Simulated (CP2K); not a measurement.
# C7H9N (SMILES Cc1ccc(N)cc1): PM6

Aim: the vertical singlet–triplet gap of C7H9N at PM6, from 2 runs. 

The calculation is run with CP2K 2026.2.

2 further runs of the same task are left out: 2 set aside as unsound or not needed.

## 1. Starting point

C7H9N: 17 atoms, total charge 0, spin state singlet. As SMILES, `Cc1ccc(N)cc1`. The shape is that of a GFN2-xTB optimisation. This is one conformer, not always the lowest.

Some bond lengths: C1–C2 1.500 Å, C2–C3 1.389 Å, C3–C4 1.380 Å, C4–C5 1.394 Å, C5–N6 1.384 Å, C5–C7 1.394 Å, C2–C8 1.389 Å, C7–C8 1.380 Å, C1–H9 1.088 Å, C1–H10 1.088 Å, C1–H11 1.091 Å, C3–H12 1.081 Å, C4–H13 1.081 Å, N6–H14 1.007 Å, N6–H15 1.008 Å, C7–H16 1.081 Å. Some angles: C1–C2–C3 120.9°, C1–C2–C8 121.0°, C3–C2–C8 118.1°, C2–C3–C4 121.2°, C3–C4–C5 120.5°, C4–C5–N6 120.8°, C4–C5–C7 118.4°, N6–C5–C7 120.7°, C5–C7–C8 120.5°, C2–C8–C7 121.2°.

## 2. Energy and gradient at PM6

Input file run.inp:

```
&GLOBAL
 PROJECT_NAME run
 RUN_TYPE ENERGY_FORCE
 PRINT_LEVEL MEDIUM
&END GLOBAL

&FORCE_EVAL
 METHOD QUICKSTEP
 &DFT
  # Quickstep
  &QS
   METHOD PM6
   EPS_DEFAULT 1.0E-10
   &SE
    &COULOMB
     CUTOFF [angstrom] 50
     RC_RANGE [angstrom] 0
    &END COULOMB
    &EXCHANGE
     CUTOFF [angstrom] 50
     RC_RANGE [angstrom] 0
    &END EXCHANGE
   &END SE
  &END QS
  # cluster boundary conditions
  &POISSON
   PERIODIC NONE
   POISSON_SOLVER ANALYTIC
  &END POISSON
  # SCF settings
  &SCF
   SCF_GUESS ATOMIC
   EPS_SCF 1.0E-06
   MAX_SCF 80
   &DIAGONALIZATION
    ALGORITHM STANDARD
   &END DIAGONALIZATION
   &MIXING
    METHOD DIRECT_P_MIXING
    ALPHA 0.4
   &END MIXING
  &END SCF
  &PRINT
   &MOMENTS
    PERIODIC F
    REFERENCE COM
    MAX_MOMENT 1
   &END MOMENTS
   &MO ON
    ENERGIES T
    OCCUPATION_NUMBERS T
    NDIGITS 6
    &EACH
     QS_SCF 0
    &END EACH
    ADD_LAST NUMERIC
   &END MO
   &HIRSHFELD OFF
   &END HIRSHFELD
  &END PRINT
 &END DFT
 # atoms, cell and kinds
 &SUBSYS
  # box in angstrom
  &CELL
   ABC 20.5 22.2 20
   PERIODIC NONE
  &END CELL
  &COORD
   C      1.445540    -2.262210     0.284030
   C      0.644620    -1.003750     0.127920
   C      0.785070    -0.202760    -0.998280
   C      0.034800     0.945000    -1.158020
   C     -0.889460     1.327610    -0.187170
   N     -1.698970     2.433840    -0.377070
   C     -1.030220     0.528460     0.946350
   C     -0.274800    -0.617420     1.094870
   H      1.618570    -2.484190     1.334890
   H      2.405580    -2.176130    -0.220290
   H      0.909750    -3.105660    -0.154190
   H      1.497510    -0.479780    -1.762760
   H      0.159600     1.556780    -2.040710
   H     -1.364250     3.116350    -1.038200
   H     -2.104070     2.831720     0.455450
   H     -1.739520     0.814070     1.710710
   H     -0.399760    -1.221930     1.982460
  &END COORD
  &TOPOLOGY
   &CENTER_COORDINATES
   &END CENTER_COORDINATES
  &END TOPOLOGY
 &END SUBSYS
 # extra output
 &PRINT
  &FORCES ON
  &END FORCES
 &END PRINT
&END FORCE_EVAL
```

Run with:

```console
$ OMP_NUM_THREADS=1 cp2k.psmp -i run.inp > run.out 2>&1
```

The program printed:

```text
CP2K| version string:                                       CP2K version 2026.2
[...]
 GLOBAL| Method name                                                        CP2K
[...]
 GLOBAL| Run type                                                   ENERGY_FORCE
[...]
                             - Atoms:                                         17
[...]
                             - Spherical basis functions:                     41
[...]
 Number of electrons:                                                         42
[...]
     1 P_Mix/Diag. 0.40E+00    0.0     0.81062160       -29.7375994111 -2.97E+01
[...]
    18 DIIS/Diag.  0.32E-06    0.0     0.00000083       -42.5939337476 -1.71E-11
  *** SCF run converged in    18 steps ***
  Core-core repulsion energy [eV]:                           4339.73194982808218
  Core Hamiltonian energy [eV]:                             -1850.29293166462253
  Two-electron integral energy [eV]:                        -7296.95779865777422
  Electronic energy [eV]:                                   -5498.77183099350987
  Total energy [eV]:                                        -1159.03988116542746
  Atomic reference energy [eV]:                              1159.69291561583350
  Heat of formation [kcal/mol]:                                15.05933337261162
[...]
 SE_DIPOLE| Moment [Debye]         -0.56139921      -1.21033922      -0.51220456
 SE_DIPOLE| Derivative [a.u.]       0.00000000       0.00000000       0.00000000
 ENERGY| Total FORCE_EVAL ( QS ) energy [hartree]            -42.593933747555852
 FORCES| Atomic forces [hartree/bohr]
 FORCES|   Atom     x               y               z               |f|
 FORCES|      1 -5.30537402E-03  7.80599657E-03 -1.11647623E-03   9.50405677E-03
 FORCES|      2  6.89516598E-03 -1.24438261E-02  9.96432808E-04   1.42613113E-02
 FORCES|      3  9.66844360E-03 -3.30411020E-03 -1.11418492E-02   1.51174320E-02
 FORCES|      4  6.42983176E-03  8.23727160E-03 -1.70214781E-02   1.99731344E-02
 FORCES|      5  8.49783390E-03 -1.21419976E-02  1.95273554E-03   1.49483933E-02
 FORCES|      6 -1.71455644E-02  2.22524701E-02 -4.19583185E-03   2.84033063E-02
 FORCES|      7 -1.06513626E-02  1.51430810E-03  1.68014960E-02   1.99508126E-02
 FORCES|      8 -2.40052639E-03 -7.95734527E-03  1.26433778E-02   1.51306600E-02
 FORCES|      9  2.79768113E-03 -2.66772300E-03  4.12916190E-03   5.65630124E-03
 FORCES|     10  5.35451641E-03 -1.68134797E-03 -8.83057386E-04   5.68133500E-03
 FORCES|     11 -1.40264350E-03 -4.04754098E-03 -1.50997997E-03   4.54202997E-03
 FORCES|     12  3.66144789E-03 -1.27147605E-03 -4.67988578E-03   6.07652721E-03
 FORCES|     13  1.48991443E-03  1.32172433E-03 -4.73031663E-03   5.13251358E-03
[...]
```

Run time: 0.86 s. Hardware: 1 thread of Intel Xeon 6975P-C (Granite Rapids), shared host; peak memory 0.19 GiB.

## 3. The triplet, same level

Input file run.inp:

```
&GLOBAL
   PROJECT run
   RUN_TYPE ENERGY_FORCE
   PRINT_LEVEL MEDIUM
&END GLOBAL
&FORCE_EVAL
   METHOD QUICKSTEP
   &DFT
      CHARGE 0
      MULTIPLICITY 3
      UNRESTRICTED_KOHN_SHAM T
      &QS
         METHOD PM6
         EPS_DEFAULT 1.0E-10
         &SE
            &COULOMB
               CUTOFF [angstrom] 50
               RC_RANGE [angstrom] 0
            &END COULOMB
            &EXCHANGE
               CUTOFF [angstrom] 50
               RC_RANGE [angstrom] 0
            &END EXCHANGE
         &END SE
      &END QS
      &POISSON
         PERIODIC NONE
         POISSON_SOLVER ANALYTIC
      &END POISSON
      &SCF
         SCF_GUESS ATOMIC
         EPS_SCF 1.0E-06
         MAX_SCF 150
         ADDED_MOS 8
         &DIAGONALIZATION
            ALGORITHM STANDARD
         &END DIAGONALIZATION
         &MIXING
            METHOD DIRECT_P_MIXING
            ALPHA 0.4
         &END MIXING
      &END SCF
      &PRINT
         &MOMENTS
            PERIODIC F
            REFERENCE COM
            MAX_MOMENT 1
         &END MOMENTS
         &MO ON
            ENERGIES T
            OCCUPATION_NUMBERS T
            NDIGITS 6
            &EACH
               QS_SCF 0
            &END EACH
            ADD_LAST NUMERIC
         &END MO
         &HIRSHFELD OFF
         &END HIRSHFELD
      &END PRINT
   &END DFT
   &SUBSYS
      &CELL
         ABC [angstrom] 20.5 22.2 20
         PERIODIC NONE
      &END CELL
      &COORD
         C      1.445540    -2.262210     0.284030
         C      0.644620    -1.003750     0.127920
         C      0.785070    -0.202760    -0.998280
         C      0.034800     0.945000    -1.158020
         C     -0.889460     1.327610    -0.187170
         N     -1.698970     2.433840    -0.377070
         C     -1.030220     0.528460     0.946350
         C     -0.274800    -0.617420     1.094870
         H      1.618570    -2.484190     1.334890
         H      2.405580    -2.176130    -0.220290
         H      0.909750    -3.105660    -0.154190
         H      1.497510    -0.479780    -1.762760
         H      0.159600     1.556780    -2.040710
         H     -1.364250     3.116350    -1.038200
         H     -2.104070     2.831720     0.455450
         H     -1.739520     0.814070     1.710710
         H     -0.399760    -1.221930     1.982460
      &END COORD
      &TOPOLOGY
         &CENTER_COORDINATES
         &END CENTER_COORDINATES
      &END TOPOLOGY
   &END SUBSYS
   &PRINT
      &FORCES ON
      &END FORCES
   &END PRINT
&END FORCE_EVAL
```

Run with:

```console
$ OMP_NUM_THREADS=1 cp2k.psmp run.inp > run.out
```

The program printed:

```text
CP2K| version string:                                       CP2K version 2026.2
[...]
 GLOBAL| Method name                                                        CP2K
[...]
 GLOBAL| Run type                                                   ENERGY_FORCE
[...]
                             - Atoms:                                         17
[...]
                             - Spherical basis functions:                     41
[...]
 Number of electrons:                                                         22
[...]
     1 P_Mix/Diag. 0.40E+00    0.0     0.40529371       -29.7375994111 -2.97E+01
[...]
    35 DIIS/Diag.  0.23E-06    0.0     0.00000072       -42.5067349093 -1.81E-11
  *** SCF run converged in    35 steps ***
  Core-core repulsion energy [eV]:                           4339.73194982808218
  Core Hamiltonian energy [eV]:                             -1849.44865290659686
  Two-electron integral energy [eV]:                        -7293.90075405280277
  Electronic energy [eV]:                                   -5496.39902993299802
  Total energy [eV]:                                        -1156.66708010491607
  Atomic reference energy [eV]:                              1159.69291561583350
  Heat of formation [kcal/mol]:                                69.77743005942153
[...]
 SE_DIPOLE| Moment [Debye]          0.54202649      -2.51735154      -0.21549637
 SE_DIPOLE| Derivative [a.u.]       0.00000000       0.00000000       0.00000000
 ENERGY| Total FORCE_EVAL ( QS ) energy [hartree]            -42.506734909272240
 FORCES| Atomic forces [hartree/bohr]
 FORCES|   Atom     x               y               z               |f|
 FORCES|      1 -6.21864177E-03  1.25176954E-02 -6.49164273E-04   1.39923414E-02
 FORCES|      2  9.17727792E-03 -1.82209107E-02  1.05357100E-03   2.04287549E-02
 FORCES|      3  2.48180473E-02 -8.89301272E-03 -2.53866253E-02   3.65992062E-02
 FORCES|      4  1.15927042E-02  1.79052619E-02 -3.79956675E-02   4.35736152E-02
 FORCES|      5 -1.72272799E-02  1.51734401E-02 -5.52395561E-03   2.36119999E-02
 FORCES|      6  1.52078708E-02  3.57579119E-03  8.24356697E-03   1.76641448E-02
 FORCES|      7 -2.52604637E-02  3.54428503E-03  3.52292813E-02   4.34943127E-02
 FORCES|      8 -3.49164082E-03 -1.99688710E-02  3.05021856E-02   3.66241818E-02
 FORCES|      9  2.29078286E-03 -3.28279372E-03  4.87841058E-03   6.31057133E-03
 FORCES|     10  5.72890501E-03 -1.95283321E-03 -1.87343100E-03   6.33590198E-03
 FORCES|     11 -2.08743360E-03 -4.10194568E-03 -1.86661170E-03   4.96664642E-03
 FORCES|     12  1.47535209E-03  4.79092117E-04 -3.24533394E-03   3.59699673E-03
 FORCES|     13  2.15432184E-03 -4.85666657E-04 -4.06221776E-03   4.62369850E-03
[...]
```

It took 0.92 s on 1 thread of Intel Xeon 6975P-C (Granite Rapids), shared host; peak memory 0.19 GiB.

## 4. What came out

At PM6:

```
                                          quantity          value
                             singlet: total energy   -42.59393 Eh
                            singlet: dipole moment         1.43 D
                              singlet: HOMO energy       -8.20 eV
singlet: heat of formation at this unrelaxed shape  15.1 kcal/mol
                 singlet: largest force on an atom     1.461 eV/Å
                             triplet: total energy   -42.50673 Eh
                            triplet: dipole moment         2.58 D
       triplet: HOMO energy (highest over α and β)       -5.94 eV
        triplet: LUMO energy (lowest over α and β)       -1.93 eV
triplet: heat of formation at this unrelaxed shape  69.8 kcal/mol
                 triplet: largest force on an atom     2.241 eV/Å
  vertical energy of the triplet above the singlet       2.373 eV
```

**Reading.** At this shape the triplet lies 2.37 eV (55 kcal/mol) above the singlet. The largest force (singlet) is 1.46 eV/Å: the shape isn't a stationary point for this species at this level.
